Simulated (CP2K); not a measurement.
**BLYP-D3(BJ)/DZVP-MOLOPT-SR-GTH (core potential) run of AlNH4O2 (SMILES [NH2][Al]([OH])[OH])**

Aim: the vertical singlet–triplet gap of AlNH4O2 at BLYP-D3(BJ)/DZVP-MOLOPT-SR-GTH (core potential), from 2 runs. 

The results are computed with CP2K 2026.2.

1 further run of the same task is left out (set aside as unsound or not needed).

### 1 The system as given

AlNH4O2 has 8 atoms, charge 0, and is taken as a singlet. SMILES: `[NH2][Al]([OH])[OH]`. The shape is that of a PBE0-D4/def2-TZVP optimisation. This is one conformer, not always the lowest.

Bond lengths: N1–Al2 1.760 Å, Al2–O3 1.695 Å, Al2–O4 1.692 Å, N1–H5 1.005 Å, N1–H6 1.006 Å, O3–H7 0.954 Å, O4–H8 0.955 Å. Angles: N1–Al2–O3 123.6°, N1–Al2–O4 117.6°, O3–Al2–O4 118.8°, Al2–N1–H5 126.0°, Al2–N1–H6 123.5°, Al2–O3–H7 124.8°, Al2–O4–H8 122.2°, H5–N1–H6 110.5°.

### 2 The energy at BLYP-D3(BJ)/DZVP-MOLOPT-SR-GTH (core potential)

Contents of molecule.xyz:

```xyz
8

N     -0.453400     1.370900     0.159000
Al     0.021900    -0.314300    -0.015200
O      1.569400    -0.806100    -0.500900
O     -1.140100    -1.496100     0.324200
H      0.132800     2.170000    -0.009000
H     -1.372600     1.662000     0.447700
H      2.287000    -0.213800    -0.712700
H     -0.952800    -2.429800     0.251200
```

Contents of calc.inp:

```
&GLOBAL
  PROJECT calc
  RUN_TYPE ENERGY
  PRINT_LEVEL MEDIUM
&END GLOBAL
&FORCE_EVAL
  METHOD QUICKSTEP
  &DFT
    BASIS_SET_FILE_NAME BASIS_MOLOPT
    POTENTIAL_FILE_NAME GTH_POTENTIALS
    &QS
      METHOD GPW
      EPS_DEFAULT 1.0E-10
    &END QS
    &MGRID
      CUTOFF 400
      REL_CUTOFF 50
      NGRIDS 4
    &END MGRID
    &POISSON
      PERIODIC NONE
      POISSON_SOLVER MULTIPOLE
    &END POISSON
    &SCF
      SCF_GUESS ATOMIC
      EPS_SCF 1.0E-06
      MAX_SCF 30
      &OT
        MINIMIZER DIIS
        PRECONDITIONER FULL_ALL
      &END OT
      &OUTER_SCF
        EPS_SCF 1.0E-06
        MAX_SCF 10
      &END OUTER_SCF
    &END SCF
    &XC
      &XC_FUNCTIONAL BLYP
      &END XC_FUNCTIONAL
      &VDW_POTENTIAL
        POTENTIAL_TYPE PAIR_POTENTIAL
        &PAIR_POTENTIAL
          TYPE DFTD3(BJ)
          PARAMETER_FILE_NAME dftd3.dat
          REFERENCE_FUNCTIONAL BLYP
          R_CUTOFF 15
        &END PAIR_POTENTIAL
      &END VDW_POTENTIAL
    &END XC
    &PRINT
      &MOMENTS
        PERIODIC F
        REFERENCE COM
        MAX_MOMENT 1
      &END MOMENTS
      &MO_CUBES
        NLUMO 5
        NHOMO -1
        WRITE_CUBE F
      &END MO_CUBES
      &HIRSHFELD OFF
      &END HIRSHFELD
    &END PRINT
  &END DFT
  &SUBSYS
    &CELL
      ABC 10.7 11.6 8.2
      PERIODIC NONE
    &END CELL
    &TOPOLOGY
      COORD_FILE_NAME molecule.xyz
      COORD_FILE_FORMAT XYZ
      &CENTER_COORDINATES
      &END CENTER_COORDINATES
    &END TOPOLOGY
    &KIND N
      BASIS_SET DZVP-MOLOPT-SR-GTH-q5
      POTENTIAL GTH-BLYP-q5
    &END KIND
    &KIND Al
      BASIS_SET DZVP-MOLOPT-SR-GTH-q3
      POTENTIAL GTH-BLYP-q3
    &END KIND
    &KIND O
      BASIS_SET DZVP-MOLOPT-SR-GTH-q6
      POTENTIAL GTH-BLYP-q6
    &END KIND
    &KIND H
      BASIS_SET DZVP-MOLOPT-SR-GTH-q1
      POTENTIAL GTH-BLYP-q1
    &END KIND
  &END SUBSYS
&END FORCE_EVAL
```

Command:

```console
OMP_NUM_THREADS=1 cp2k.psmp calc.inp > calc.out
```

What it wrote:

```text
CP2K| version string:                                       CP2K version 2026.2
[...]
 GLOBAL| Method name                                                        CP2K
[...]
 GLOBAL| Run type                                                         ENERGY
[...]
 DFT| Spin restricted Kohn-Sham (RKS) calculation                            RKS
 DFT| Multiplicity                                                             1
[...]
 DFT| Charge                                                                   0
[...]
 FUNCTIONAL| BECKE88:
 FUNCTIONAL| LYP:
[...]
 QS| Method:                                                                 GPW
[...]
 QS| Density cutoff [a.u.]:                                                200.0
[...]
 QS| Relative density cutoff [a.u.]:                                        25.0
[...]
                             - Atoms:                                          8
[...]
                             - Spherical basis functions:                     72
[...]
 Number of electrons:                                                         24
[...]
     1 OT DIIS     0.15E+00    0.8     0.23351240       -43.3238097867 -4.33E+01
[...]
     4 OT DIIS     0.15E+00    0.9     0.00000007       -46.5213709079 -8.28E-11
  *** SCF run converged in     4 steps ***
[...]
  Overlap energy of the core charge distribution:               0.00000029003322
  Self energy of the core charge distribution:               -119.65453265061443
  Core Hamiltonian energy:                                     34.73271778572644
  Hartree energy:                                              50.26636928566354
  Exchange-correlation energy:                                -11.85698885315106
  Dispersion energy:                                           -0.00893676550781
  Total energy:                                               -46.52137090785008
[...]
                     Mulliken Population Analysis
 #  Atom  Element  Kind  Atomic population                           Net charge
       1     N        1          5.402362                             -0.402362
       2     Al       2          2.068533                              0.931467
       3     O        3          6.471851                             -0.471851
       4     O        3          6.472220                             -0.472220
       5     H        4          0.913094                              0.086906
       6     H        4          0.906546                              0.093454
       7     H        4          0.884872                              0.115128
       8     H        4          0.880521                              0.119479
 # Total charge                             24.000000                 -0.000000
[...]
  Dipole moment [Debye]
    X=  0.8982103E+00 Y=  0.1252523E+01 Z= -0.2595232E+00  Total=      1.5629930
[...]
 HOMO - LUMO gap [eV] :    5.238884
 ENERGY| Total FORCE_EVAL ( QS ) energy [hartree]            -46.521370907850084
[...]
```

Run time: 32 s. Hardware: 1 thread of Arm Neoverse V2, shared host; peak memory 0.82 GiB.

### 3 The triplet at the same level

Contents of run.inp:

```
&GLOBAL
    PROJECT_NAME run
    RUN_TYPE ENERGY
    PRINT_LEVEL MEDIUM
&END GLOBAL

&FORCE_EVAL
    METHOD QUICKSTEP
    &DFT
        BASIS_SET_FILE_NAME BASIS_MOLOPT
        POTENTIAL_FILE_NAME GTH_POTENTIALS
        CHARGE 0
        MULTIPLICITY 3
        UKS T
        &QS
            METHOD GPW
            EPS_DEFAULT 1.0E-10
        &END QS
        &MGRID
            CUTOFF 400
            REL_CUTOFF 50
            NGRIDS 4
        &END MGRID
        &POISSON
            PERIODIC NONE
            POISSON_SOLVER MULTIPOLE
        &END POISSON
        &SCF
            SCF_GUESS ATOMIC
            EPS_SCF 1.0E-06
            MAX_SCF 40
            &OT ON
                MINIMIZER DIIS
                PRECONDITIONER FULL_ALL
            &END OT
            &OUTER_SCF
                EPS_SCF 1.0E-06
                MAX_SCF 10
            &END OUTER_SCF
        &END SCF
        &XC
            &XC_FUNCTIONAL BLYP
            &END XC_FUNCTIONAL
            &VDW_POTENTIAL
                POTENTIAL_TYPE PAIR_POTENTIAL
                &PAIR_POTENTIAL
                    TYPE DFTD3(BJ)
                    PARAMETER_FILE_NAME dftd3.dat
                    REFERENCE_FUNCTIONAL BLYP
                    R_CUTOFF 15
                &END PAIR_POTENTIAL
            &END VDW_POTENTIAL
        &END XC
        &PRINT
            &MOMENTS
                PERIODIC F
                REFERENCE COM
                MAX_MOMENT 1
            &END MOMENTS
            &MO_CUBES
                NLUMO 3
                NHOMO -1
                WRITE_CUBE F
            &END MO_CUBES
            &HIRSHFELD OFF
            &END HIRSHFELD
        &END PRINT
    &END DFT
    &SUBSYS
        &CELL
            ABC [angstrom] 10.7 11.6 8.2
            PERIODIC NONE
        &END CELL
        &COORD
            N     -0.453400     1.370900     0.159000
            Al     0.021900    -0.314300    -0.015200
            O      1.569400    -0.806100    -0.500900
            O     -1.140100    -1.496100     0.324200
            H      0.132800     2.170000    -0.009000
            H     -1.372600     1.662000     0.447700
            H      2.287000    -0.213800    -0.712700
            H     -0.952800    -2.429800     0.251200
        &END COORD
        &TOPOLOGY
            &CENTER_COORDINATES
            &END CENTER_COORDINATES
        &END TOPOLOGY
        &KIND N
            BASIS_SET DZVP-MOLOPT-SR-GTH-q5
            POTENTIAL GTH-BLYP-q5
        &END KIND
        &KIND Al
            BASIS_SET DZVP-MOLOPT-SR-GTH-q3
            POTENTIAL GTH-BLYP-q3
        &END KIND
        &KIND O
            BASIS_SET DZVP-MOLOPT-SR-GTH-q6
            POTENTIAL GTH-BLYP-q6
        &END KIND
        &KIND H
            BASIS_SET DZVP-MOLOPT-SR-GTH-q1
            POTENTIAL GTH-BLYP-q1
        &END KIND
    &END SUBSYS
&END FORCE_EVAL
```

Command:

```console
OMP_NUM_THREADS=1 cp2k.psmp -i run.inp -o run.out
```

What it wrote, cut to the lines that bear on the results:

```text
CP2K| version string:                                       CP2K version 2026.2
[...]
 GLOBAL| Method name                                                        CP2K
[...]
 GLOBAL| Run type                                                         ENERGY
[...]
 DFT| Spin unrestricted (spin-polarized) Kohn-Sham calculation               UKS
 DFT| Multiplicity                                                             3
[...]
 DFT| Charge                                                                   0
[...]
 FUNCTIONAL| BECKE88:
 FUNCTIONAL| LYP:
[...]
 QS| Method:                                                                 GPW
[...]
 QS| Density cutoff [a.u.]:                                                200.0
[...]
 QS| Relative density cutoff [a.u.]:                                        25.0
[...]
                             - Atoms:                                          8
[...]
                             - Spherical basis functions:                     72
[...]
 Number of electrons:                                                         13
[...]
     1 OT DIIS     0.15E+00    1.6     0.11394433       -43.3735669715 -4.34E+01
[...]
     8 OT DIIS     0.15E+00    1.8     0.00000056       -46.3206200090 -8.30E-10
  *** SCF run converged in     8 steps ***
[...]
  Overlap energy of the core charge distribution:               0.00000029003322
  Self energy of the core charge distribution:               -119.65453265061443
  Core Hamiltonian energy:                                     34.81164753404647
  Hartree energy:                                              50.30358599609281
  Exchange-correlation energy:                                -11.77238441304116
  Dispersion energy:                                           -0.00893676550781
  Total energy:                                               -46.32062000899090
[...]
                     Mulliken Population Analysis
 #  Atom  Element  Kind  Atomic population (alpha,beta) Net charge  Spin moment
       1     N        1         2.764807     2.152407     0.082786     0.612400
       2     Al       2         2.039696     0.884769     0.075535     1.154926
       3     O        3         3.219879     3.109975    -0.329853     0.109904
[...]
  Dipole moment [Debye]
    X= -0.3506630E-01 Y=  0.3175922E+01 Z=  0.7795228E-01  Total=      3.1770716
[...]
 HOMO - LUMO gap [eV] :    0.077781
 ENERGY| Total FORCE_EVAL ( QS ) energy [hartree]            -46.320620008990900
[...]
```

Wall time 89 s (1 thread of Arm Neoverse V2, shared host); peak memory 1.1 GiB.

### 4 Outcome

At BLYP-D3(BJ)/DZVP-MOLOPT-SR-GTH (core potential):

| quantity | value |
| --- | --- |
| singlet: total energy | -46.52137 Eh |
| singlet: dipole moment | 1.56 D |
| singlet: HOMO energy | -5.77 eV |
| singlet: LUMO energy | -0.53 eV |
| singlet: HOMO–LUMO gap | 5.24 eV |
| singlet: dispersion energy | -23.46 kJ/mol |
| triplet: total energy | -46.32062 Eh |
| triplet: dipole moment | 3.18 D |
| triplet: HOMO energy (highest over α and β) | -1.23 eV |
| triplet: dispersion energy | -23.46 kJ/mol |
| triplet: ⟨S²⟩ | 2.004 |
| vertical energy of the triplet above the singlet | 5.463 eV |

In words: At this shape the triplet lies 5.46 eV (527 kJ/mol) above the singlet.
